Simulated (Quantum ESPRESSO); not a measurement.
Crystal: RaF2.

```xyz
3
Lattice="0.0000 3.1840 3.1840 3.1840 0.0000 3.1840 3.1840 3.1840 0.0000" Properties=species:S:1:pos:R:3 pbc="T T T"
Ra    0.0000    0.0000    0.0000
F     4.7760    4.7760    4.7760
F     1.5920    1.5920    1.5920
```

```yaml
Program: Quantum ESPRESSO 7.5
Task: single point
Functional: PBE
Potentials_or_basis: SSSP 1.3 efficiency PBE
Cutoff: 1075 eV
Density_cutoff: 8599 eV
k_mesh: 7 × 7 × 7
Occupations: fermi-dirac, width 0.05 eV
Spin: no spin polarisation
```

On this cell: pressure 1.7 GPa; largest force zero by symmetry; band gap on the k mesh 6.04 eV, indirect (least direct gap 6.17 eV).

The same run follows on a disturbed copy (atoms moved at random, drawn with an rms of 0.05 Å):

```
Ra F
1.0
     0.00000    3.18400    3.18400
     3.18400    0.00000    3.18400
     3.18400    3.18400    0.00000
Ra F
1 2
Direct
  0.00467 0.99784 0.99330
  0.75333 0.74840 0.75717
  0.25384 0.24842 0.24694
```

What does the disturbed cell give?

The energy moves by +1.5 meV/atom; pressure 1.7 GPa; largest force 0.156 eV/Å; band gap on the k mesh 6.03 eV, indirect (least direct gap 6.14 eV).

Forces in eV/Å, atoms in the order of the input:
```
Ra   0.107  0.088  0.005
F   -0.117 -0.104 -0.006
F    0.010  0.016  0.001
```

Stress tensor (GPa, compression positive):
```
1.72 0.02 0.24
0.02 1.73 0.25
0.24 0.25 1.73
```

Caveats: spin-orbit coupling is left out, which moves the levels of the heavy elements; an odd mesh through Γ misses points on the zone boundary, where band edges often lie.

Of two timed runs behind this (PBE single point; inputs of 3 atoms), the shorter needed 64 s of wall time and the longer 6.8 min, on 2 threads of AMD EPYC 9R45 (Zen 5). Launch command of the longer: `OMP_NUM_THREADS=2 pw.x -in pw.in > pw.out`. The hosts were shared, so the times are rough.
